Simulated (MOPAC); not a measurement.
# CH4BGaO2 (SMILES [OH][Ga]1[BH]O[CH2]1): PM7

Aim: the vertical ionisation energy of CH4BGaO2 at PM7, from 2 runs. 

Program for the calculation: MOPAC 23.2.5.

11 further runs of the same task are left out: 1 that didn't finish, 10 set aside as unsound or not needed.

### Step 1. The molecule

CH4BGaO2: 9 atoms, total charge 0, spin state singlet. As SMILES, `[OH][Ga]1[BH]O[CH2]1`. The shape was relaxed beforehand at PM7. This is one conformer, not always the lowest.

Bond lengths: O1–Ga2 1.794 Å, Ga2–B3 2.430 Å, B3–O4 1.348 Å, Ga2–C5 2.084 Å, O4–C5 1.429 Å, O1–H6 0.920 Å, B3–H7 1.153 Å, C5–H8 1.089 Å, C5–H9 1.089 Å. Some angles: O1–Ga2–B3 176.4°, O1–Ga2–C5 122.2°, B3–Ga2–C5 61.5°, Ga2–B3–O4 86.1°, B3–O4–C5 113.7°, Ga2–C5–O4 98.7°, Ga2–O1–H6 128.2°, Ga2–B3–H7 137.6°, O4–B3–H7 136.3°, Ga2–C5–H8 115.7°.

### Step 2. The harmonic vibrations at PM7

Contents of mol.mop:

```
PM7 FORCE THERMO(200,600,200) AUX(PRECISION=6) THREADS=1
job CH4BGaO2

O     -0.377207 1     2.668843 1    -0.027100 1
Ga     0.301952 1     1.030080 1    -0.294198 1
B      1.336149 1    -1.124442 1    -0.734245 1
O      0.319206 1    -1.654948 1    -0.026151 1
C     -0.605843 1    -0.684410 1     0.467611 1
H     -1.140144 1     2.901312 1     0.432086 1
H      2.264289 1    -1.525522 1    -1.289001 1
H     -0.623866 1    -0.766266 1     1.553097 1
H     -1.585925 1    -0.922327 1     0.057708 1
```

The run is started by

```bash
$ mopac mol.mop
```

mol.out:

```text
MOPAC v23.2.5
PM7 CALCULATION RESULTS
[...]
           Empirical Formula: C H4 O2 Ga B  =     9 atoms
      MOLECULAR POINT GROUP   :   Cs
[...]
 DIPOLE           X         Y         Z       TOTAL
 POINT-CHG.     2.475     1.330    -0.024     2.810
 HYBRID        -1.353    -2.226     0.022     2.605
 SUM            1.122    -0.896    -0.001     1.436
          GRADIENT NORM =   0.09289
[...]
          ZERO POINT ENERGY      31.626 KCAL/MOL
[...]
 FREQUENCY            79.11         O 4 -- C 5         +21.6% (238.6%)      0.0%
[...]
 FREQUENCY           113.91         O 1 -- Ga2         +27.7% (307.1%)      0.2%
[...]
 FREQUENCY          2664.35         C 5 -- H 8         +48.6% ( 72.4%)     97.8%
[...]
 FREQUENCY          2723.13         C 5 -- H 8         +48.1% ( 68.4%)     97.2%
[...]
 FREQUENCY          2734.81         B 3 -- H 7         +93.0% ( 98.9%)     99.9%
[...]
 FREQUENCY          2763.50         O 1 -- H 6         +99.3% ( 99.9%)     98.9%
[...]
   TEMP. (K)   PARTITION FUNCTION   H.O.F.    ENTHALPY  HEAT CAPACITY ENTROPY
                                   KCAL/MOL   CAL/MOLE    CAL/K/MOL  CAL/K/MOL
 298.00  VIB.     0.2876D+02                  2516.5880    17.1113    15.1197
         ROT.     0.1345D+06                   888.2803     2.9808    26.4482
         INT.     0.3868D+07                  3404.8683    20.0921    41.5679
         TRA.     0.1410D+28                  1480.4672     4.9680    40.4652
         TOT.                      -37.703    4885.3355    25.0602    82.0332
 200.00  VIB.     0.7229D+01                  1096.1721    11.6884     9.4118
         ROT.     0.7395D+05                   596.1613     2.9808    25.2595
[...]
           FORCE CONSTANT IN CARTESIAN COORDINATES (Millidynes/A)
    ATOM   CHEMICAL       X               Y               Z
   NUMBER   SYMBOL  FORCE CONSTANT  FORCE CONSTANT  FORCE CONSTANT
      1       O        5.420688        2.238554        0.074546
      2      Ga        6.344726        1.714524        0.314035
      3       B        3.615604        7.706625        0.646497
      4       O        4.292286        6.366906        0.731958
      5       C        4.823303        5.605454        5.724039
      6       H        2.186823        2.311694        0.032087
      7       H        2.044750        2.304172        0.178631
      8       H        0.730649        1.652782        2.928048
      9       H        0.730063        1.720082        2.861334
[...]
 * JOB ENDED NORMALLY *
[...]
```

Run time: 0.16 s. Hardware: 1 thread of Intel Xeon Platinum 8488C (Sapphire Rapids), shared host.

### Step 3. The doublet cation: a single-point energy at PM7

Contents of calc.mop:

```
DOUBLET UHF DISP 1SCF CHARGE=1 PM7 THREADS=1 AUX(PRECISION=6)
CH4BGaO2 energy

O     -0.377207 +1     2.668843 +1    -0.027100 +1
Ga     0.301952 +1     1.030080 +1    -0.294198 +1
B      1.336149 +1    -1.124442 +1    -0.734245 +1
O      0.319206 +1    -1.654948 +1    -0.026151 +1
C     -0.605843 +1    -0.684410 +1     0.467611 +1
H     -1.140144 +1     2.901312 +1     0.432086 +1
H      2.264289 +1    -1.525522 +1    -1.289001 +1
H     -0.623866 +1    -0.766266 +1     1.553097 +1
H     -1.585925 +1    -0.922327 +1     0.057708 +1
```

The run is started by

```bash
$ mopac calc.mop
```

calc.out:

```text
MOPAC v23.2.5
PM7 CALCULATION RESULTS
[...]
           Empirical Formula: C H4 O2 Ga B  =     9 atoms
      MOLECULAR POINT GROUP   :   Cs
[...]
     SCF FIELD WAS ACHIEVED
[...]
                              SUM =        144.15926 KCAL/MOL = FINAL HEAT OF FORMATION
          TOTAL ENERGY            =       -874.01568 EV
          ELECTRONIC ENERGY       =      -2379.75846 EV
          CORE-CORE REPULSION     =       1505.74278 EV
          COSMO AREA              =        121.72 SQUARE ANGSTROMS
          COSMO VOLUME            =        107.52 CUBIC ANGSTROMS
          IONIZATION POTENTIAL    =         14.753109 EV
          ALPHA SOMO LUMO (EV)    =        -14.753 -5.861
          BETA  SOMO LUMO (EV)    =        -16.021 -7.405
          NO. OF ALPHA ELECTRONS  =         13
          NO. OF BETA  ELECTRONS  =         12
          MOLECULAR WEIGHT        =        128.5864         POINT GROUP:  Cs
[...]
                             CARTESIAN COORDINATES
   1    O       -0.377207000     2.668843000    -0.027100000
   2   Ga        0.301952000     1.030080000    -0.294198000
   3    B        1.336149000    -1.124442000    -0.734245000
   4    O        0.319206000    -1.654948000    -0.026151000
   5    C       -0.605843000    -0.684410000     0.467611000
   6    H       -1.140144000     2.901312000     0.432086000
   7    H        2.264289000    -1.525522000    -1.289001000
   8    H       -0.623866000    -0.766266000     1.553097000
   9    H       -1.585925000    -0.922327000     0.057708000
           Empirical Formula: C H4 O2 Ga B  =     9 atoms
      MOLECULAR POINT GROUP   :   Cs
[...]
              NET ATOMIC CHARGES AND DIPOLE CONTRIBUTIONS
  ATOM NO.   TYPE          CHARGE      No. of ELECS.   s-Pop       p-Pop
    1          O          -0.811423        6.8114     1.74745     5.06397
    2         Ga           0.769282        2.2307     1.42399     0.80673
    3          B           0.668986        2.3310     0.88218     1.44884
    4          O          -0.404889        6.4049     1.79074     4.61415
    5          C          -0.100717        4.1007     1.17970     2.92102
    6          H           0.392992        0.6070     0.60701
    7          H           0.117877        0.8821     0.88212
    8          H           0.183938        0.8161     0.81606
    9          H           0.183953        0.8160     0.81605
 DIPOLE           X         Y         Z       TOTAL
 POINT-CHG.     2.750    -6.054    -1.151     6.749
 HYBRID        -1.580     1.971     0.809     2.653
 SUM            1.171    -4.083    -0.341     4.261
[...]
                    (S**2)  =    0.762044
[...]
 * JOB ENDED NORMALLY *
[...]
```

Run time: 0.04 s. Hardware: 1 thread of Intel Xeon Platinum 8488C (Sapphire Rapids), shared host.

### Step 4. Summary of results

Level: PM7.

| quantity | value |
| --- | --- |
| run 2, PM7: heat of formation | -37.7 kcal/mol |
| run 2, PM7: lowest harmonic wavenumber | 79 cm⁻¹ |
| run 2, PM7: highest harmonic wavenumber | 2764 cm⁻¹ |
| run 2, PM7: zero-point energy | 132.3 kJ/mol |
| doublet cation: total energy | -32.11948 Eh |
| doublet cation: HOMO energy (over α and β) | -14.75 eV |
| doublet cation: LUMO energy (over α and β) | -7.41 eV |
| doublet cation: dispersion energy | -1.84 kJ/mol |
| doublet cation: heat of formation | 144.2 kcal/mol |
| doublet cation: ⟨S²⟩ | 0.762 |
| vertical ionisation energy (to the doublet cation) | 7.886 eV |

In words: Removing an electron at fixed nuclei costs 7.89 eV (761 kJ/mol). All 21 modes (run 2, PM7) are real, so the shape is a minimum at this level.
